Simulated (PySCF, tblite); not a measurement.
# C₅H₁₀BFS: geometry, infrared bands and NMR shifts

Aim: predict the infrared bands and NMR shifts of C₅H₁₀BFS (`B[C@@H]1C[C@@]1(CF)SC`).

Programs: tblite 0.8.0 and PySCF 2.14.0, with density-fitted response routines of our own. Each step states its level of theory. These are calculated values for one molecule in the gas phase, unless marked as measured. Atoms are numbered from 0 throughout.

## Step 1: The starting structure

18 atoms, charge 0, multiplicity 1; geometry from: force field or distance geometry start.

Bonds of the start (Å): B0–C1 1.56, C1–C2 1.50, C2–C3 1.51, C3–C4 1.48, C4–F5 1.38, C3–S6 1.82, S6–C7 1.82, C3–C1 1.49, B0–H8 1.19, B0–H9 1.20, C1–H10 1.13, C2–H11 1.10, C2–H12 1.12, C4–H13 1.12, C4–H14 1.12, C7–H15 1.10, C7–H16 1.12, C7–H17 1.11.

## Step 2: Relaxing the molecule with GFN2-xTB

The job: settings as JSON, then the geometry in Å.

```
{"job": {"kind": "relax", "xc": "GFN2-xTB", "basis": "xTB"}, "charge": 0, "multiplicity": 1}
B     -1.532600    -1.035500    -1.557100
C     -1.200400    -0.763500    -0.052700
C     -1.697100     0.459500     0.657000
C     -0.229200     0.294300     0.362200
C      0.310300     1.306100    -0.580700
F      0.898800     0.774100    -1.704900
S      0.868000    -0.178100     1.741900
C      2.508200    -0.445000     1.001900
H     -0.874500    -1.822900    -2.157400
H     -2.708800    -1.090900    -1.806500
H     -1.196000    -1.695100     0.581600
H     -1.946700     0.435400     1.729900
H     -2.262700     1.237600     0.086300
H     -0.457200     2.071400    -0.861900
H      1.086500     1.890200    -0.019000
H      3.196700    -0.638800     1.838600
H      2.454800    -1.280600     0.263100
H      2.773200     0.488200     0.466200
```

Started as:

```sh
> OMP_NUM_THREADS=1 python probes_run.py task.json out
```

This one command runs all jobs of the session in turn.

The log of the run:

```text
step      E/eV     max force
  0    -678.91635    2.254
  1    -679.10669    1.685
  2    -679.26185    0.924
  3    -679.33022    0.615
  4    -679.37003    0.348
  5    -679.38102    0.257
  6    -679.39351    0.228
  7    -679.40204    0.224
  8    -679.41226    0.251
  9    -679.42159    0.206
 10    -679.43036    0.194
 11    -679.43746    0.171
 12    -679.44396    0.228
 13    -679.45149    0.235
 14    -679.46159    0.269
 15    -679.47396    0.385
 16    -679.48666    0.354
 17    -679.49744    0.229
 18    -679.50486    0.221
 19    -679.51075    0.220
 20    -679.51720    0.282
 21    -679.52408    0.232
 22    -679.53144    0.212
 23    -679.53965    0.254
 24    -679.54980    0.289
 25    -679.56297    0.384
 26    -679.57827    0.336
 27    -679.59228    0.242
 28    -679.60302    0.235
 29    -679.61068    0.267
 30    -679.61527    0.357
 31    -679.62590    0.253
 32    -679.63487    0.171
 33    -679.64049    0.162
 34    -679.64421    0.172
 35    -679.64970    0.176
 36    -679.65733    0.166
 37    -679.66341    0.154
 38    -679.66648    0.127
 39    -679.66866    0.135
 40    -679.67186    0.144
 41    -679.67703    0.170
 42    -679.68129    0.138
 43    -679.68419    0.108
 44    -679.68664    0.123
 45    -679.68907    0.113
 46    -679.69188    0.103
 47    -679.69379    0.097
 48    -679.69575    0.092
 49    -679.69795    0.090
 50    -679.69994    0.093
 51    -679.70138    0.098
 52    -679.70276    0.097
 53    -679.70422    0.072
 54    -679.70532    0.070
 55    -679.70601    0.078
 56    -679.70664    0.068
 57    -679.70756    0.051
 58    -679.70845    0.056
 59    -679.70905    0.048
 60    -679.70941    0.043
 61    -679.70979    0.052
 62    -679.71029    0.061
 63    -679.71078    0.057
 64    -679.71111    0.050
 65    -679.71134    0.048
 66    -679.71157    0.041
 67    -679.71182    0.032
 68    -679.71205    0.033
 69    -679.71224    0.035
 70    -679.71241    0.034
 71    -679.71256    0.024
 72    -679.71270    0.028
 73    -679.71280    0.021
 74    -679.71286    0.018
 75    -679.71290    0.015
 76    -679.71293    0.013
 77    -679.71296    0.014
 78    -679.71299    0.018
 79    -679.71302    0.017
 80    -679.71305    0.013
 81    -679.71307    0.012
 82    -679.71309    0.013
 83    -679.71312    0.015
 84    -679.71315    0.015
 85    -679.71318    0.013
 86    -679.71322    0.015
 87    -679.71325    0.016
 88    -679.71330    0.019
 89    -679.71335    0.021
 90    -679.71342    0.023
 91    -679.71352    0.022
 92    -679.71366    0.033
 93    -679.71382    0.036
 94    -679.71398    0.025
 95    -679.71412    0.025
 96    -679.71423    0.022
 97    -679.71431    0.024
 98    -679.71436    0.020
 99    -679.71440    0.018
100    -679.71444    0.014
101    -679.71447    0.014
102    -679.71450    0.013
103    -679.71451    0.009
```

The steps of the relaxation: (not every step is listed)

| step | energy from step 0 (eV) | largest force (eV/Å) |
| --- | --- | --- |
| 0 | 0.0000 | 2.2540 |
| 1 | -0.1903 | 1.6850 |
| 2 | -0.3455 | 0.9239 |
| 3 | -0.4139 | 0.6145 |
| 4 | -0.4537 | 0.3477 |
| 5 | -0.4647 | 0.2567 |
| 6 | -0.4772 | 0.2283 |
| 7 | -0.4857 | 0.2242 |
| 8 | -0.4959 | 0.2506 |
| 17 | -0.5811 | 0.2290 |
| 26 | -0.6619 | 0.3360 |
| 35 | -0.7334 | 0.1761 |
| 44 | -0.7703 | 0.1231 |
| 53 | -0.7879 | 0.0722 |
| 62 | -0.7939 | 0.0608 |
| 71 | -0.7962 | 0.0237 |
| 80 | -0.7967 | 0.0135 |
| 89 | -0.7970 | 0.0214 |
| 98 | -0.7980 | 0.0196 |
| 99 | -0.7980 | 0.0185 |
| 100 | -0.7981 | 0.0136 |
| 101 | -0.7981 | 0.0144 |
| 102 | -0.7982 | 0.0128 |
| 103 | -0.7982 | 0.0093 |

Close pairs (by a distance rule), those that changed most:

| bond | before (Å) | after (Å) | change (Å) |
| --- | --- | --- | --- |
| C1–H10 | 1.127 | 1.086 | -0.041 |
| C2–H12 | 1.118 | 1.080 | -0.038 |
| C1–C3 | 1.495 | 1.532 | +0.037 |
| B0–H9 | 1.204 | 1.169 | -0.035 |
| C7–H16 | 1.117 | 1.086 | -0.031 |
| C4–H14 | 1.122 | 1.096 | -0.026 |
| C4–H13 | 1.120 | 1.094 | -0.026 |
| C7–H17 | 1.108 | 1.085 | -0.023 |

The final coordinates are the input of the step that follows.

## Step 3: Infrared spectrum with GFN2-xTB

The job: settings as JSON, then the geometry in Å.

```
{"job": {"kind": "ir", "xc": "GFN2-xTB", "basis": "xTB"}, "charge": 0, "multiplicity": 1}
B     -1.310091    -1.091935    -1.448252
C     -1.000974    -0.794313     0.033607
C     -1.671941     0.334248     0.793435
C     -0.238259     0.473182     0.432349
C      0.178519     1.465378    -0.621737
F      1.030319     0.897846    -1.544437
S      0.942841     0.287139     1.785701
C      2.287296    -0.563492     0.907769
H     -1.101049    -2.159071    -1.875696
H     -1.763065    -0.267243    -2.141407
H     -0.738990    -1.637226     0.666250
H     -1.914483     0.162259     1.831496
H     -2.388013     0.948206     0.267112
H     -0.683290     1.833505    -1.185994
H      0.719567     2.304460    -0.169747
H      3.012698    -0.851767     1.661180
H      1.887794    -1.442461     0.410347
H      2.742363     0.107603     0.186371
```

The log of the run:

```text
mode    cm-1     km/mol
  1      62.6      7.65
  2      76.9      2.14
  3     113.7      0.93
  4     151.1      1.66
  5     156.8      2.00
  6     201.3      1.35
  7     251.0      0.14
  8     289.5      1.06
  9     306.8     10.68
 10     332.4      0.98
 11     392.0      0.02
 12     500.7      3.12
 13     631.4      4.75
 14     727.8      7.73
 15     800.0      4.50
 16     805.6     42.13
 17     831.2     85.14
 18     869.0     32.85
 19     923.8      5.91
 20     949.1      0.15
 21     953.1     22.42
 22     977.1     10.29
 23    1012.3     18.48
 24    1020.5     69.05
 25    1054.7     26.23
 26    1063.8      4.81
 27    1105.0      4.05
 28    1163.9      3.96
 29    1206.2     81.17
 30    1222.8      4.95
 31    1288.5     18.03
 32    1314.7     15.69
 33    1320.7      2.90
 34    1373.8     47.58
 35    1431.2      4.15
 36    1443.0      7.58
 37    1451.4      7.22
 38    1454.8     10.24
 39    2648.0    118.04
 40    2682.4    121.72
 41    2944.0     22.04
 42    2957.2     23.17
 43    3026.0     27.52
 44    3031.6      3.52
 45    3043.5      3.79
 46    3062.5      4.85
 47    3081.1     17.92
 48    3096.9     18.45
```

Which atoms move in the most intense modes:

| cm⁻¹ | km/mol | atoms |
| --- | --- | --- |
| 806 | 42.1 | C3 22 %, H9 13 %, H8 11 %, C2 11 % |
| 831 | 85.1 | H9 20 %, H8 19 %, B0 16 % |
| 869 | 32.9 | H11 26 %, B0 16 %, H12 16 %, H9 12 % |
| 1020 | 69.0 | C4 53 %, F5 34 % |
| 1206 | 81.2 | H8 34 %, H9 26 %, B0 18 %, H10 11 % |
| 1374 | 47.6 | C3 28 %, C1 25 %, H11 16 %, H12 12 % |
| 2648 | 118.0 | H9 58 %, H8 38 % |
| 2682 | 121.7 | H8 54 %, H9 34 %, B0 11 % |

## Step 4: Nuclear shieldings: PBE0/pcSseg-1

The job, as its differences from that of step 3:

```diff
@@ -1,2 +1,2 @@
-{"job": {"kind": "ir", "xc": "GFN2-xTB", "basis": "xTB"}, "charge": 0, "multiplicity": 1}
+{"job": {"kind": "nmr", "xc": "PBE0", "basis": "pcSseg-1"}, "charge": 0, "multiplicity": 1}
 B     -1.310091    -1.091935    -1.448252
```

With the program's defaults for keys left out, this is: GIAO PBE0/pcSseg-1 NMR shielding, non-relativistic, gas phase.

The log of the run:

```text
coarse grid: 15432 points
cycle   1  E = -718.7088540636  dE =  8.992e-01  |g| = 5.009e-01  |ddm| = 3.768e+00
cycle   2  E = -718.6827335538  dE =  2.612e-02  |g| = 6.761e-01  |ddm| = 8.731e-01
cycle   3  E = -718.7587130896  dE = -7.598e-02  |g| = 7.129e-02  |ddm| = 5.161e-01
cycle   4  E = -718.7596265396  dE = -9.135e-04  |g| = 3.076e-02  |ddm| = 1.049e-01
cycle   5  E = -718.7598410895  dE = -2.145e-04  |g| = 9.717e-03  |ddm| = 4.474e-02
cycle   6  E = -718.7598640414  dE = -2.295e-05  |g| = 2.389e-03  |ddm| = 1.291e-02
cycle   7  E = -718.7598652045  dE = -1.163e-06  |g| = 5.613e-04  |ddm| = 2.593e-03
final grid: 144320 points
cycle   8  E = -718.8163218210  dE = -5.333e-05  |g| = 1.080e-02  |ddm| = 3.841e-02
cycle   9  E = -718.8163001978  dE =  2.162e-05  |g| = 1.474e-02  |ddm| = 2.328e-02
cycle  10  E = -718.8163495016  dE = -4.930e-05  |g| = 1.365e-03  |ddm| = 1.428e-02
cycle  11  E = -718.8163498624  dE = -3.608e-07  |g| = 3.662e-04  |ddm| = 1.462e-03
cycle  12  E = -718.8163498917  dE = -2.933e-08  |g| = 9.202e-05  |ddm| = 4.513e-04
cycle  13  E = -718.8163498938  dE = -2.036e-09  |g| = 2.818e-05  |ddm| = 1.360e-04
cycle  14  E = -718.8163498940  dE = -1.844e-10  |g| = 5.490e-06  |ddm| = 3.611e-05
converged SCF energy = -718.8163498940

GIAO shielding tensors (ppm)
atom      isotropic    diamagn.    paramagn.     s11        s22        s33       span
  0 B       16.640     192.855    -176.216    -56.819    -20.611    127.348    184.167
  1 C      152.440     253.473    -101.033     83.903    175.722    197.694    113.791
  2 C      154.564     253.644     -99.079    132.445    156.461    174.788     42.343
  3 C      134.252     254.062    -119.810     98.489    136.029    168.238     69.748
  4 C       88.491     239.238    -150.748     56.648     86.193    122.631     65.983
  5 F      389.382     475.536     -86.154    342.043    365.141    460.963    118.920
  6 S      416.302    1057.017    -640.716    152.557    392.478    703.870    551.313
  7 C      164.362     251.034     -86.671    145.911    163.954    183.222     37.311
  8 H       23.860      29.881      -6.021     17.124     26.234     28.223     11.098
  9 H       24.718      30.766      -6.048     16.146     27.507     30.501     14.355
 10 H       29.871      32.900      -3.029     24.421     28.151     37.040     12.619
 11 H       29.793      31.671      -1.878     24.118     27.772     37.490     13.372
 12 H       30.094      32.093      -1.999     24.228     27.017     39.038     14.811
 13 H       26.929      29.834      -2.905     21.703     27.415     31.668      9.965
 14 H       26.141      28.740      -2.599     22.304     26.282     29.836      7.532
 15 H       29.806      28.992       0.815     24.806     26.191     38.422     13.616
 16 H       29.401      31.707      -2.307     24.580     28.681     34.941     10.361
 17 H       28.838      30.706      -1.867     23.537     27.830     35.148     11.611
```

Wall time 62 s (1 thread of Arm Neoverse N1, shared host); peak memory 0.86 GiB.

Shifts follow as δ = σ(reference) − σ, with reference shieldings (ppm) from runs at the same level and on the same kind of geometry: ¹H TMS 31.72, ¹³C TMS 186.9, ¹⁹F CFCl3 170.9, ¹¹B BF3·OEt2 100.1, ³³S CS2 504. The references are single molecules in the gas phase, so shifts against H2O, NH3, PH3, H3PO4 or CFCl3 are not on the usual liquid scales and can be off by tens of ppm. Atoms listed in one row are averaged.

| atoms | environment | σ (ppm) | δ (ppm) | δ scaled to CDCl3 |
| --- | --- | --- | --- | --- |
| C4 | sp3 CH2 bonded to F | 88.5 | 98.4 | 94.2 |
| C3 | three-membered-ring carbon | 134.3 | 52.7 | 45.1 |
| C1 | three-membered-ring carbon | 152.4 | 34.5 | 31.7 |
| C2 | three-membered-ring carbon | 154.6 | 32.4 | 29.7 |
| C7 | methyl carbon bonded to S | 164.4 | 22.6 | 15.7 |
| H8, H9 | hydrogen on a boron bonded to C | 24.29 | 7.43 | – |
| H14 | hydrogen on an sp3 CH2 bonded to F | 26.14 | 5.58 | 5.36 |
| H13 | hydrogen on an sp3 CH2 bonded to F | 26.93 | 4.79 | 4.62 |
| H15, H16, H17 | hydrogen on a methyl carbon bonded to S | 29.35 | 2.37 | 2.34 |
| H11 | hydrogen on a three-membered-ring carbon | 29.79 | 1.92 | 1.92 |
| H10 | hydrogen on a three-membered-ring carbon | 29.87 | 1.85 | 1.85 |
| H12 | hydrogen on a three-membered-ring carbon | 30.09 | 1.62 | 1.64 |
| B0 | boron bonded to C, 2 H | 16.6 | 83.4 | – |
| F5 | fluorine on an sp3 carbon | 389.4 | -218.4 | – |
| S6 | sulfide sulfur | 416 | 87 | – |

The scaled column applies a straight-line fit of computed shieldings to shifts measured in CDCl3, with any fitted terms for Cl, Br or S neighbours, and one for carbons that bear F (root-mean-square error 0.16 ppm for H, 1.9 ppm for C).

The run also stored atomic charges by several schemes (e):

| atoms | Mulliken | IAO | Hirshfeld | ESP fit |
| --- | --- | --- | --- | --- |
| B0 | 0.23 | 0.03 | 0.14 | 0.22 |
| C1 | -0.34 | -0.27 | -0.11 | 0.04 |
| C2 | -0.05 | -0.25 | -0.08 | -0.51 |
| C3 | -0.59 | -0.07 | 0.00 | 0.12 |
| C4 | 0.34 | 0.03 | 0.02 | 0.16 |
| F5 | -0.34 | -0.33 | -0.11 | -0.24 |
| S6 | 0.03 | 0.09 | 0.01 | -0.22 |
| C7 | -0.36 | -0.50 | -0.12 | -0.29 |

Mayer bond orders: B0–C1 1.02, C1–C2 0.92, C2–C3 0.95, C3–C4 0.99, C4–F5 0.87, C3–S6 1.08, S6–C7 0.98, C3–C1 0.81.

Ring of atoms C1, C2, C3: NICS(0) -41.7, NICS(1) -6.6, NICS(1)zz -21.5 ppm (means of both faces).

In rings of three or four atoms NICS is ruled by the nearby σ bonds, so it says little on aromaticity.

## Step 5: Results

```
                                                              quantity                                         value
                             strongest single infrared mode (GFN2-xTB)                         2682 cm⁻¹, 122 km/mol
                                          zero-point energy (GFN2-xTB)                                 86.9 kcal/mol
                                ¹³C shifts against TMS (PBE0/pcSseg-1)              98.4, 52.7, 34.5, 32.4, 22.6 ppm
¹H shifts against TMS (PBE0/pcSseg-1, means over atoms taken as alike)  7.43, 5.58, 4.79, 2.37, 1.92, 1.85, 1.62 ppm
                           ¹¹B shifts against BF3·OEt2 (PBE0/pcSseg-1)                                      83.4 ppm
                              ¹⁹F shifts against CFCl3 (PBE0/pcSseg-1)                                    -218.4 ppm
                                ³³S shifts against CS2 (PBE0/pcSseg-1)                                        87 ppm
```

In words: The optimisation took 103 steps and gained 0.798 eV; among the close pairs (by a distance rule), C1–H10 changed most, from 1.127 to 1.086 Å. No mode is imaginary among the 48: a minimum at this level. The strongest single mode, at 2682 cm⁻¹, moves mainly H8 and H9. GFN2-xTB is a fitted tight-binding method: band positions and strengths are rough. Its intensities can rank the bands wrongly. The most deshielded carbon is C4 (sp3 CH2 bonded to F), at 98.4 ppm: pulled downfield by the heteroatom. At PBE0/pcSseg-1: The largest span, 551 ppm, is at S6, where the paramagnetic term is -641 ppm.
